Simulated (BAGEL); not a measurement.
# UHF/STO-3G (density fitting with qzvpp-jkfit) run of CaCl (calcium monochloride)

What is the vertical doublet–quartet gap of CaCl (calcium monochloride) at UHF/STO-3G (density fitting with qzvpp-jkfit)? 

Program for the calculation: BAGEL 1.2.2.

10 further runs of the same task are left out: 2 that didn't finish, 8 set aside as unsound or not needed. Runs told in other sessions of the task aren't counted.

## (1) The system as given

CaCl: 2 atoms, total charge 0, spin state doublet. SMILES: `[Cl][Ca]`. The shape is that of a PBE0-D4/def2-TZVP optimisation.

Bond lengths: Cl1–Ca2 2.430 Å.

## (2) The energy at UHF/STO-3G (density fitting with qzvpp-jkfit)

Contents of job.json:

```json
{ "bagel" : [

{
  "title" : "molecule",
  "basis" : "sto-3g",
  "df_basis" : "qzvpp-jkfit",
  "angstrom" : true,
  "geometry" : [
    { "atom" : "Cl", "xyz" : [       0.000000,       0.000000,      -0.032760 ] },
    { "atom" : "Ca", "xyz" : [       0.000000,       0.000000,       2.397140 ] }
  ]
},

{
  "title" : "uhf",
  "charge" : 0,
  "nopen" : 1
},

{
  "title" : "print",
  "file" : "orbitals.molden",
  "orbitals" : true
}

]}
```

Launch:

```
$ BAGEL_NUM_THREADS=1 BAGEL job.json > job.out
```

Standard output:

```text
* using 1 threads per process

  ===============================================================
  ===============================================================

  *** Geometry ***

  { "atom" : "Cl", "xyz" : [      0.000000,      0.000000,     -0.061907 ] },
  { "atom" : "Ca", "xyz" : [      0.000000,      0.000000,      4.529938 ] },

  Number of auxiliary basis functions:      288

  Since a DF basis is specified, we compute 2- and 3-index integrals:
    o Being stored without compression. Storage requirement is 0.001 GB

  Number of basis functions:       22
  Number of electrons      :       37

    * METHOD: MOLECULE                             0.05

  *** Open-shell HF ***

  === Nuclear Repulsion ===
    74.0443029046

      * DIIS with orbital gradients will be used.

  === UHF iteration (sto-3g) ===
      0      -1124.58057846          0.01334094           0.01
      1      -1124.61311004          0.00238667           0.01
      2      -1124.61529221          0.00096228           0.01
      3      -1124.61577261          0.00023227           0.01
      4      -1124.61580648          0.00003843           0.01
      5      -1124.61580948          0.00002318           0.01
      6      -1124.61581045          0.00000442           0.01
      7      -1124.61581047          0.00000095           0.01
      8      -1124.61581048          0.00000012           0.01
      9      -1124.61581048          0.00000002           0.01
     10      -1124.61581048          0.00000000           0.01
    * SCF iteration converged.

    * S^2 (UHF) is 0.7522

    * Permanent dipole moment:
           (    0.000000,    -0.000000,    -1.978198) a.u.

    * METHOD: UHF                                  0.16

    * METHOD: PRINT                                0.00

  ===============================================================
```

It took 0.34 s on 1 thread of Arm Neoverse V1, shared host.

## (3) The quartet

Contents of input.json:

```json
{ "bagel" : [

{
  "title" : "molecule",
  "basis" : "sto-3g",
  "df_basis" : "qzvpp-jkfit",
  "angstrom" : true,
  "geometry" : [
    { "atom" : "Cl", "xyz" : [       0.000000,       0.000000,      -0.032760 ] },
    { "atom" : "Ca", "xyz" : [       0.000000,       0.000000,       2.397140 ] }
  ]
},

{
  "title" : "uhf",
  "nopen" : 3
},

{
  "title" : "print",
  "file" : "orbitals.molden",
  "orbitals" : true
}

]}
```

Launch:

```
$ BAGEL_NUM_THREADS=1 BAGEL input.json > input.out
```

Standard output:

```text
* using 1 threads per process

  ===============================================================
  ===============================================================

  *** Geometry ***

  { "atom" : "Cl", "xyz" : [      0.000000,      0.000000,     -0.061907 ] },
  { "atom" : "Ca", "xyz" : [      0.000000,      0.000000,      4.529938 ] },

  Number of auxiliary basis functions:      288

  Since a DF basis is specified, we compute 2- and 3-index integrals:
    o Being stored without compression. Storage requirement is 0.001 GB

  Number of basis functions:       22
  Number of electrons      :       37

    * METHOD: MOLECULE                             0.05

  *** Open-shell HF ***

  === Nuclear Repulsion ===
    74.0443029046

      * DIIS with orbital gradients will be used.

  === UHF iteration (sto-3g) ===
      0      -1124.38462173          0.01113873           0.01
      1      -1124.39953589          0.00270294           0.01
      2      -1124.40063487          0.00082388           0.01
      3      -1124.40081557          0.00027330           0.01
      4      -1124.40086998          0.00026100           0.01
      5      -1124.40101154          0.00024666           0.01
      6      -1124.40164097          0.00015667           0.01
      7      -1124.40174436          0.00009605           0.01
      8      -1124.40181779          0.00006102           0.01
      9      -1124.40181822          0.00001618           0.01
     10      -1124.40181823          0.00000503           0.01
     11      -1124.40181824          0.00000113           0.01
     12      -1124.40181824          0.00000008           0.01
     13      -1124.40181824          0.00000002           0.01
     14      -1124.40181824          0.00000000           0.01
    * SCF iteration converged.

    * S^2 (UHF) is 3.7505

    * Permanent dipole moment:
           (    0.000000,    -0.000000,     1.021378) a.u.

    * METHOD: UHF                                  0.19

    * METHOD: PRINT                                0.00

  ===============================================================
```

Run time: 0.36 s. Hardware: 1 thread of Arm Neoverse V1, shared host.

## (4) Outcome

At UHF/STO-3G (density fitting with qzvpp-jkfit):

| quantity | value |
| --- | --- |
| doublet: total energy | -1124.61581 Eh |
| doublet: dipole moment | 5.03 D |
| doublet: ⟨S²⟩ | 0.752 |
| quartet: total energy | -1124.40182 Eh |
| quartet: dipole moment | 2.60 D |
| quartet: ⟨S²⟩ | 3.751 |
| vertical energy of the quartet above the doublet | 5.823 eV |

What this shows: At this shape the quartet lies 5.82 eV (562 kJ/mol) above the doublet. In a minimal basis such a difference can be off by several eV, whatever the method.
